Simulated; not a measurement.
# Sr3Al2O: from a guess to a relaxed structure

The task: take a trial cell of Sr3Al2O to zero force and stress.

Program: an electronic-structure code. Level of theory: DFT PBE, scalar-relativistic, plane waves, PAW. These are calculated values, not measurements.

### 1 Starting point

It takes space group P4/mmm (No. 123, tetragonal). Conventional cell: a = 4.642 Å, b = 4.642 Å, c = 6.748 Å, α = 90.00°, β = 90.00°, γ = 90.00°. Sr (site symmetry 4/mmm) is surrounded by 4 Al at 2.32 Å and 4 Sr at 3.28 Å and 2 O at 3.37 Å. Sr (site symmetry 4/mmm) is surrounded by 4 O at 3.28 Å and 2 Sr at 3.37 Å. Sr (site symmetry 4/mmm) has 4 Al at 2.32 Å in its first shell of neighbours. Around Al (site symmetry mmm) lie 4 Sr at 2.32 Å. O (site symmetry 4/mmm) has 6 Sr at 3.28 to 3.37 Å in its first shell of neighbours.

Coordinates:

```cif
data_structure
_symmetry_space_group_name_H-M 'P4/mmm'
_symmetry_Int_Tables_number 123
_cell_length_a 4.6425
_cell_length_b 4.6425
_cell_length_c 6.7484
_cell_angle_alpha 90.000
_cell_angle_beta 90.000
_cell_angle_gamma 90.000
_cell_volume 145.44
loop_
_atom_site_label
_atom_site_type_symbol
_atom_site_symmetry_multiplicity
_atom_site_Wyckoff_symbol
_atom_site_fract_x
_atom_site_fract_y
_atom_site_fract_z
_atom_site_occupancy
Sr1 Sr 1 d 0.50000 0.50000 0.50000 1
Sr2 Sr 1 a 0.00000 0.00000 0.00000 1
Sr3 Sr 1 b 0.00000 0.00000 0.50000 1
Al1 Al 2 e 0.00000 0.50000 0.50000 1
O1 O 1 c 0.50000 0.50000 0.00000 1
```

Recipe of the guess: random cell by space group and Wyckoff sites (P4/mmm, No. 123). The dimensions are guesses.

### 2 A first look at the guess

Input file input.yaml:

```yaml
crystal:
  lattice:
    - [4.6424796, 0.0, 0.0]
    - [0.0, 4.6424796, 0.0]
    - [0.0, 0.0, 6.74835343]
  atoms:
    - { symbol: Sr, position: [0.5, 0.5, 0.5] }
    - { symbol: Sr, position: [0.0, 0.0, 0.0] }
    - { symbol: Sr, position: [0.0, 0.0, 0.5] }
    - { symbol: Al, position: [0.0, 0.5, 0.5] }
    - { symbol: Al, position: [0.5, 0.0, 0.5] }
    - { symbol: O, position: [0.5, 0.5, 0.0] }
basis:
  ecutwfc: 420
kpoints:
  mp_grid: { grid: [4, 4, 4] }
hamiltonian:
  xc: pbe
scf:
  occupations: { method: gaussian, width: 0.1 }
  lower_state_search: "off"
output:
  forces: true
  stress: true
  eigenvalues: true
```

Command:

```bash
dft run input.yaml --threads 1 --pin off --max-ram 2560MiB --backend cpu --events-out ev --progress --plain --runs-dir out
```

What it wrote, cut to the lines that bear on the results:

```text
Warning: RAYON_NUM_THREADS=1 ignored (pool sized by the plan → 1); use --threads N
[...]
Pseudopotentials: kind: paw
Pseudopotential: Sr, paw, valence charge 10, recommended cutoff 420 eV (normal), Sr.paw
Pseudopotential: Al, paw, valence charge 3, recommended cutoff 420 eV (normal), Al.paw
Pseudopotential: O, paw, valence charge 6, recommended cutoff 420 eV (normal), O.paw
Functional definition: PBE
[...]
Crystal: 6 atoms, lattice volume = 145.445 Å³
Basis set: ecut = 420 eV, 2831 PW (Γ), exchange–correlation on 64×64×96 points (8 copies of the dense FFT grid, shifted against one another)
Bands: 27, of which v1, the nominal top of the filled ones, is band 21 counted from 1 (20 counted from 0)
Symmetry: 16 space group operations
[...]
Free energy (F): -12258.219339 eV
[...]
E sigma→0 (E₀):  -12258.208772 eV
Entropy (-TS):   -0.021134 eV (-3.522 meV/atom)
Fermi energy:    7.093274 eV
[...]
--- Forces (eV/Å), atoms counted from 1 ---
  atom   1  Sr    -0.00000000     0.00000000     0.00000000
  atom   2  Sr     0.00000000     0.00000000     0.00000000
  atom   3  Sr    -0.00000000    -0.00000000     0.00000000
  atom   4  Al     0.00000000     0.00000000     0.00000000
  atom   5  Al    -0.00000000    -0.00000000     0.00000000
  atom   6  O      0.00000000    -0.00000000     0.00000000
[...]
--- Stress (GPa, compression-positive) ---
       42.118414       0.000000       0.000000
        0.000000      42.118414       0.000000
        0.000000       0.000000      -0.820644
  P = ⅓ Tr σ = 27.8054 GPa (278.054 kbar)
--- Band table (eV; the first three rows and the last of 18) ---
[... band rows left out ...]
[...]
```

It took 8.6 s on 1 thread of Intel Xeon at 2.50GHz (Skylake/Cascade Lake), shared host; peak memory 0.4 GiB.

Read-out: pressure 27.8 GPa, largest force 0.00 eV/Å, gap on this mesh none (metal). A guess like this is first relaxed loosely on the coarse mesh.

### 3 Spin check on a coarse mesh

input.yaml: that of step 2 with these lines changed.

```diff
@@ -11,3 +11,3 @@
     - { symbol: Al, position: [0.5, 0.0, 0.5] }
-    - { symbol: O, position: [0.5, 0.5, 0.0] }
+    - { symbol: O, position: [0.5, 0.5, 0.0], spin: 1.0 }
 basis:
@@ -25 +25,4 @@
   eigenvalues: true
+  populations: true
+magnetization:
+  spin_polarized: true
```

Command:

```bash
dft run input.yaml --threads 1 --pin off --max-ram 2560MiB --backend cpu --events-out ev --progress --plain --runs-dir out
```

What it wrote, cut to the lines that bear on the results:

```text
[...]
SCF converged after 27 iterations
Magnetization: -0.0000 μB (21.0000 up, 21.0000 down)
Absolute magnetization: 0.0000 μB (∫|ρ↑−ρ↓|, with the PAW one-centre terms)
Spin contamination: 0.0000 ħ² per cell (⟨S²⟩ above its minimum at these occupations)
[...]
        0.000000       0.000000      -0.820664
  P = ⅓ Tr σ = 27.8054 GPa (278.054 kbar)
--- Band table (eV; the first three rows and the last of 36) ---
[... band rows left out ...]
[...]
--- Löwdin populations: 6 sites ---
  site symbol       q [e]    m [muB]
     0     Sr      7.9890    -0.0000
     1     Sr      8.3461     0.0000
     2     Sr      8.0129    -0.0000
     3     Al      4.3419    -0.0000
     4     Al      4.3419    -0.0000
     5      O      6.9863    -0.0000
  spilling = 0.047186 (of n_electrons = 42.000000)
```

It took 40 s on 1 thread of Intel Xeon at 2.50GHz (Skylake/Cascade Lake), shared host; peak memory 0.46 GiB.

By site:

```
atom  Löwdin electrons
 Sr1              7.99
 Sr2              8.35
 Sr3              8.01
 Al4              4.34
 Al5              4.34
  O6              6.99
```

The Löwdin counts miss 1.98 of the 42 electrons, which the atomic orbitals do not span, so they are no charges.

The same cell is solved with trial moments on O. The largest site moment that stays is 0.00 μB and the cell's total 0.00 μB. The workflow keeps spin only above 0.25 μB on a site, so the next run goes without spin.

(Part 1 of 4 ends here.)
